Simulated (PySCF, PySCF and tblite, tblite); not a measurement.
# C6H4F6: telling isomers apart by computed NMR, part 3 of 3

PySCF and tblite. Atoms count from 0. The steps go on from the part before.

## Step 11: Shieldings, isomer B, conformer 2: KT2/pcSseg-1 in acetonitrile

What the job is given:

```
{"job": {"xc": "KT2", "basis": "pcSseg-1", "solvent": "acetonitrile", "scf": {"damp": 0.3}, "kind": "nmr", "pop": false}, "charge": 0, "multiplicity": 1}
C     -1.307410    -1.556911    -0.688210
C     -0.347423    -0.486495    -0.242611
C      0.840308    -0.812729     0.280280
C      1.968485     0.101088     0.646116
F      1.966140     1.241057    -0.054360
F      3.134372    -0.510495     0.398989
F      1.967295     0.423145     1.945575
C     -0.854523     0.866507    -0.468051
F     -1.665838     0.972421    -1.537362
C     -0.740981     1.960840     0.283757
F     -1.324256     3.101593     0.003276
F     -0.073115     2.014169     1.409887
H     -0.907714    -2.549836    -0.489800
H     -2.261311    -1.443342    -0.171590
H     -1.494595    -1.455599    -1.758046
H      1.092968    -1.856470     0.430739
```

What it wrote:

```text
damping 0.30 in the first 6 cycles
final grid: 158360 points
cycle   1  E = -841.4952315923  dE =  2.040e+00  |g| = 1.361e+00  |ddm| = 3.826e+00
cycle   2  E = -841.5199942736  dE = -2.476e-02  |g| = 1.297e+00  |ddm| = 1.748e+00
cycle   3  E = -841.5297650023  dE = -9.771e-03  |g| = 1.238e+00  |ddm| = 1.719e+00
cycle   4  E = -841.4878299865  dE =  4.194e-02  |g| = 1.334e+00  |ddm| = 1.859e+00
cycle   5  E = -841.4694894932  dE =  1.834e-02  |g| = 1.330e+00  |ddm| = 2.008e+00
cycle   6  E = -839.8456779329  dE =  1.624e+00  |g| = 3.263e+00  |ddm| = 3.989e+00
cycle   7  E = -837.7177891991  dE =  2.128e+00  |g| = 4.740e+00  |ddm| = 5.539e+00
cycle   8  E = -841.6968032399  dE = -3.979e+00  |g| = 6.227e-01  |ddm| = 3.257e+00
cycle   9  E = -841.6861079112  dE =  1.070e-02  |g| = 6.778e-01  |ddm| = 1.280e+00
cycle  10  E = -841.7885163682  dE = -1.024e-01  |g| = 1.078e-01  |ddm| = 6.898e-01
cycle  11  E = -841.7908111801  dE = -2.295e-03  |g| = 4.913e-02  |ddm| = 1.459e-01
cycle  12  E = -841.7913938101  dE = -5.826e-04  |g| = 1.453e-02  |ddm| = 5.833e-02
cycle  13  E = -841.7914317055  dE = -3.790e-05  |g| = 5.181e-03  |ddm| = 1.581e-02
cycle  14  E = -841.7914375267  dE = -5.821e-06  |g| = 1.670e-03  |ddm| = 5.936e-03
cycle  15  E = -841.7914381120  dE = -5.853e-07  |g| = 6.769e-04  |ddm| = 1.809e-03
cycle  16  E = -841.7914381932  dE = -8.116e-08  |g| = 2.344e-04  |ddm| = 6.244e-04
cycle  17  E = -841.7914382046  dE = -1.144e-08  |g| = 3.677e-05  |ddm| = 2.042e-04
cycle  18  E = -841.7914382046  dE =  1.910e-11  |g| = 3.669e-05  |ddm| = 5.111e-05
cycle  19  E = -841.7914382049  dE = -2.590e-10  |g| = 6.179e-06  |ddm| = 2.945e-05
converged SCF energy = -841.7914382049

GIAO shielding tensors (ppm)
atom      isotropic    diamagn.    paramagn.     s11        s22        s33       span
  0 C      161.494     246.191     -84.697    145.993    153.787    184.703     38.709
  1 C       49.882     262.551    -212.670    -37.824     39.038    148.431    186.255
  2 C       70.668     257.968    -187.300     -1.882     88.049    125.838    127.720
  3 C       55.494     245.556    -190.062     49.400     54.698     62.383     12.983
  4 F      254.939     479.624    -224.686    167.900    264.521    332.396    164.497
  5 F      238.234     472.565    -234.331    162.038    220.428    332.236    170.198
  6 F      233.115     475.620    -242.505    165.038    220.333    313.973    148.934
  7 C       56.289     251.816    -195.527     28.750     52.822     87.296     58.546
  8 F      349.603     472.262    -122.659    294.728    362.075    392.006     97.279
  9 C       24.966     252.885    -227.919    -22.192     39.676     57.412     79.605
 10 F      256.148     470.706    -214.558    231.203    255.208    282.032     50.830
 11 F      260.351     478.538    -218.187    233.587    264.579    282.888     49.301
 12 H       29.455      29.131       0.323     25.325     28.353     34.686      9.361
 13 H       29.294      27.848       1.446     25.357     27.438     35.086      9.730
 14 H       28.774      28.239       0.535     24.216     28.169     33.936      9.720
 15 H       25.677      31.988      -6.311     22.526     25.751     28.754      6.228
```

It took 44 s on 1 thread of Arm Neoverse V1, shared host.

In short: HOMO -6.00 eV, LUMO -2.27 eV; dipole 3.27 D.

## Step 12: Single-point energy, isomer B, conformer 2: CAM-B3LYP/cc-pVDZ in acetonitrile

Changed since step 11:

```diff
@@ -1,2 +1,2 @@
-{"job": {"xc": "KT2", "basis": "pcSseg-1", "solvent": "acetonitrile", "scf": {"damp": 0.3}, "kind": "nmr", "pop": false}, "charge": 0, "multiplicity": 1}
+{"job": {"xc": "CAM-B3LYP", "basis": "cc-pVDZ", "solvent": "acetonitrile", "kind": "sp"}, "charge": 0, "multiplicity": 1}
 C     -1.307410    -1.556911    -0.688210
```

What it wrote:

```text
coarse grid: 15512 points
cycle   1  E = -829.5471951043  dE =  2.435e+00  |g| = 1.244e+00  |ddm| = 7.417e+00
cycle   2  E = -829.4412509893  dE =  1.059e-01  |g| = 1.549e+00  |ddm| = 3.704e+00
cycle   3  E = -829.8260040982  dE = -3.848e-01  |g| = 7.931e-02  |ddm| = 1.988e+00
cycle   4  E = -829.8269215480  dE = -9.174e-04  |g| = 3.945e-02  |ddm| = 1.610e-01
cycle   5  E = -829.8272295113  dE = -3.080e-04  |g| = 1.012e-02  |ddm| = 7.177e-02
cycle   6  E = -829.8272513499  dE = -2.184e-05  |g| = 2.743e-03  |ddm| = 1.770e-02
cycle   7  E = -829.8272537026  dE = -2.353e-06  |g| = 8.305e-04  |ddm| = 6.474e-03
final grid: 158360 points
cycle   8  E = -829.8320974165  dE = -3.978e-05  |g| = 5.828e-03  |ddm| = 4.086e-02
cycle   9  E = -829.8320963512  dE =  1.065e-06  |g| = 6.641e-03  |ddm| = 1.642e-02
cycle  10  E = -829.8321035988  dE = -7.248e-06  |g| = 4.013e-04  |ddm| = 8.479e-03
cycle  11  E = -829.8321036282  dE = -2.941e-08  |g| = 2.028e-04  |ddm| = 9.457e-04
cycle  12  E = -829.8321036374  dE = -9.211e-09  |g| = 3.713e-05  |ddm| = 3.660e-04
cycle  13  E = -829.8321036377  dE = -3.095e-10  |g| = 1.597e-05  |ddm| = 7.389e-05
converged SCF energy = -829.8321036377
```

Wall time 22 s (1 thread of Arm Neoverse V1, shared host).

In short: HOMO -8.18 eV, LUMO 0.06 eV; dipole 3.18 D.

## Step 13: Averages, isomer B: properties at KT2/pcSseg-1 in acetonitrile

What the job is given:

```
{"job": {"study": "conf", "smiles": "C/C(=C/C(F)(F)F)C(F)=C(F)F", "search": {"seed": 1224, "n_embed": 60, "ff_keep": 14, "window": 2.5, "nmax": 4, "temps": [250, 298.15, 350], "t_ref": 298.15, "order": 0.0005}, "level": {"nmr": {"xc": "KT2", "basis": "pcSseg-1", "solvent": "acetonitrile", "scf": {"damp": 0.3}}, "sp": {"xc": "CAM-B3LYP", "basis": "cc-pVDZ", "solvent": "acetonitrile"}, "alter": {"geometry": "GFN1-xTB"}, "change": "KT2/pcSseg-1; solvent acetonitrile; energies CAM-B3LYP/cc-pVDZ; damp 0.3; GFN1-xTB geometries"}, "kind": "conf"}, "charge": 0, "multiplicity": 1}
C     -1.198868    -1.051363     0.982317
C     -0.168876    -0.301211     0.181088
C      0.935065    -0.938439    -0.238149
C      2.077656    -0.387613    -1.039481
F      2.977795    -1.360981    -1.242798
F      2.717219     0.608571    -0.417647
F      1.704641     0.053375    -2.245300
C     -0.453692     1.099473    -0.086893
F      0.445933     1.778563    -0.805440
C     -1.518222     1.807486     0.302018
F     -1.697427     3.074359     0.017839
F     -2.514467     1.325733     1.017147
H     -0.894185    -2.087861     1.119558
H     -1.326333    -0.591683     1.962776
H     -2.162910    -1.033808     0.473253
H      1.069074    -1.985657     0.008304
```

What it wrote:

```text
conformer  sym    E(xTB)   E(DFT)   G(298.15 K)  weight  dipole/D
    1     C1      0.000    0.000    0.000   0.7960    4.223
    2     C1      0.393    0.771    0.807   0.2040    3.176

mean shielding (ppm) by class
class atoms           250 K   298.15 K      350 K
  0 C  0             161.81    161.801    161.794
  1 C  1             51.601     51.551     51.512
  2 C  2             70.277     70.288     70.297
  3 C  3             55.306     55.311     55.315
  4 F  4,5,6        233.438    233.688    233.886
  5 C  7             54.814     54.857     54.891
  6 F  8            350.723     350.69    350.665
  7 C  9             23.218     23.268     23.308
  8 F  10           252.886     252.98    253.054
  9 F  11           253.104    253.313    253.479
 10 H  12,13,14      29.279     29.276     29.273
 11 H  15             25.67      25.67      25.67
```

It took 2.2 min on 1 thread of Arm Neoverse V1, shared host. This counts the runs that the step sums up.

Against the first level, at 298 K (shieldings, ppm; largest changes first):

```csv
atoms,CAM-B3LYP/pcSseg-1,KT2/pcSseg-1 in acetonitrile,change
F11,280.3,253.3,-27.0
F10,271.6,253.0,-18.6
F8,368.7,350.7,-18.0
"F4, F5, F6",248.9,233.7,-15.2
C2,55.9,70.3,+14.4
C1,37.8,51.6,+13.7
C9,12.1,23.3,+11.2
C7,46.0,54.9,+8.9
C3,51.8,55.3,+3.5
H15,26.01,25.67,-0.34
```

Weights: from CAM-B3LYP/pcSseg-1 energies 1: 34 %, 2: 66 %; from CAM-B3LYP/cc-pVDZ in acetonitrile energies 1: 80 %, 2: 20 % (with a dispersion term where the level has one and the same thermal terms, so they don't follow from the SCF energies alone). Times: 1.9 min and 2.2 min.

## Step 14: Which isomer fits the signals?

What the job is given:

```
{"job": {"study": "set", "relation": "E/Z isomers", "members": [{"smiles": "[CH3:1]/[C:2](=[CH:3]\\[C:4]([F:5])([F:6])[F:7])[C:8]([F:9])=[C:10]([F:11])[F:12]"}, {"smiles": "[CH3:1]/[C:2](=[CH:3]/[C:4]([F:5])([F:6])[F:7])[C:8]([F:9])=[C:10]([F:11])[F:12]"}], "charge": 0, "search": {"seed": 1224, "n_embed": 60, "ff_keep": 14, "window": 2.5, "nmax": 4, "temps": [250, 298.15, 350], "t_ref": 298.15, "order": 0.0005}, "level": {"nmr": {"xc": "CAM-B3LYP", "basis": "pcSseg-1"}}, "dp4": {"C": [2.5, 10], "H": [0.15, 10]}, "second_levels": [{"nmr": {"xc": "KT2", "basis": "pcSseg-1", "solvent": "acetonitrile", "scf": {"damp": 0.3}}, "wide": true, "sp": {"xc": "CAM-B3LYP", "basis": "cc-pVDZ", "solvent": "acetonitrile"}, "alter": {"geometry": "GFN1-xTB"}, "change": "KT2/pcSseg-1; solvent acetonitrile; energies CAM-B3LYP/cc-pVDZ; damp 0.3; GFN1-xTB geometries"}], "kind": "set"}, "charge": 0, "multiplicity": 1}
C     -0.018778     1.341424     1.051075
C     -0.235893     0.159237     0.164106
C      0.736702    -0.477292    -0.501326
C      2.175621    -0.074732    -0.435094
F      2.936809    -0.876353    -1.187172
F      2.686240    -0.125463     0.810416
F      2.398191     1.179860    -0.872358
C     -1.633281    -0.261727     0.075239
F     -2.499607     0.476646     0.797346
C     -2.179263    -1.268921    -0.616431
F     -1.518575    -2.114544    -1.386546
F     -3.467746    -1.551371    -0.617772
H     -0.370122     1.113060     2.056780
H     -0.605412     2.184116     0.686849
H      1.023075     1.633838     1.100518
H      0.564440    -1.328836    -1.137039
```

What it wrote:

```text
isomer  G rel   conformers  SMILES
A     0.000      1   C/C(=C\C(F)(F)F)C(F)=C(F)F
B     1.207      2   C/C(=C/C(F)(F)F)C(F)=C(F)F

signals of isomer B at the second level: probabilities [0.33312, 0.66688]
```

The 2 candidates (E/Z isomers), with energies and dipoles from their ensembles above, at 298 K; shieldings at CAM-B3LYP/pcSseg-1:

```csv
isomer,SMILES,conformers,ΔE,ΔG,μ rms (D)
A,C/C(=C\C(F)(F)F)C(F)=C(F)F,1,0.00,0.00,1.34
B,C/C(=C/C(F)(F)F)C(F)=C(F)F,2,1.64,1.21,3.40
```

Energies in kcal/mol.

The signals of isomer B, computed at a second level (KT2/pcSseg-1 in acetonitrile on GFN1-xTB geometries), stand in for a spectrum. The test takes 6 C values, 2 H values (hydrogens on carbon alone). Each candidate's shieldings are matched to them by assigned atoms (like hydrogens of one group may swap) by a straight-line fit, or by a shift alone where signals are few or close (slope 1; a small slope inflates the errors), and the errors are weighed by Student-t tails (C: width 2.5 ppm, H: width 0.15 ppm).

```csv
candidate,C slope,C mean error,C largest,H slope,H mean error,H largest,P(C),P(H),P(all)
A,1.15,2.9,6.0,1.00,0.08,0.08,52.6,31.0,33.3
B,1.08,2.9,5.8,1.00,0.02,0.02,47.4,69.0,66.7
```

Errors in ppm, probabilities in per cent.

## Step 15: Summary of results

What follows sums up all 3 parts.

| quantity | value |
| --- | --- |
| conformers, isomer A | 1; the first in weight is no. 1 (Cs), 100 % at 298 K |
| root-mean-square dipole, isomer A | 1.34 D |
| averaged $^{13}$C shifts, isomer A (CAM-B3LYP/pcSseg-1) | 174.9, 152.3, 141.5, 135.2, 126.8, 17.3 ppm |
| averaged $^{1}$H shifts, isomer A (CAM-B3LYP/pcSseg-1) | 6.09, 2.33 ppm |
| averaged $^{19}$F shifts, isomer A (CAM-B3LYP/pcSseg-1) | -60.5, -85.5, -96.0, -190.3 ppm |
| conformers, isomer B | 2; the first in weight is no. 2 (C1), 66 % at 298 K |
| root-mean-square dipole, isomer B | 3.40 D |
| averaged $^{13}$C shifts, isomer B (CAM-B3LYP/pcSseg-1) | 173.0, 147.2, 139.1, 133.3, 129.2, 23.2 ppm |
| averaged $^{1}$H shifts, isomer B (CAM-B3LYP/pcSseg-1) | 5.77, 2.20 ppm |
| averaged $^{19}$F shifts, isomer B (CAM-B3LYP/pcSseg-1) | -65.7, -88.4, -97.1, -185.5 ppm |
| lowest in free energy | isomer A |
| signals of B (KT2/pcSseg-1 in acetonitrile on GFN1-xTB geometries) | best fit B, 67 % |

In words: The search found one conformer for isomer A in the window, so the averages are its own values. Conformer 2 leads for isomer B with 66 % at 298 K, and its share goes from 71 % at 250 K to 61 % at 350 K. xTB puts no. 1 lowest, DFT no. 2. Among conformers of isomer B over 5 %, C7 differs by 2.7 ppm, while the average moves by 0.3 ppm from 250 to 350 K. Between CAM-B3LYP/pcSseg-1 and KT2/pcSseg-1 in acetonitrile, F11 of isomer B changes most, by 27.0 ppm of raw shielding (the geometries differ too); the energies behind the two averages rank different conformers first. The test names the right isomer, B, with 67 %, which is no clear verdict. The stand-in spectrum is computed, so it shares conformers and some errors with the candidates; a measured one would test harder.
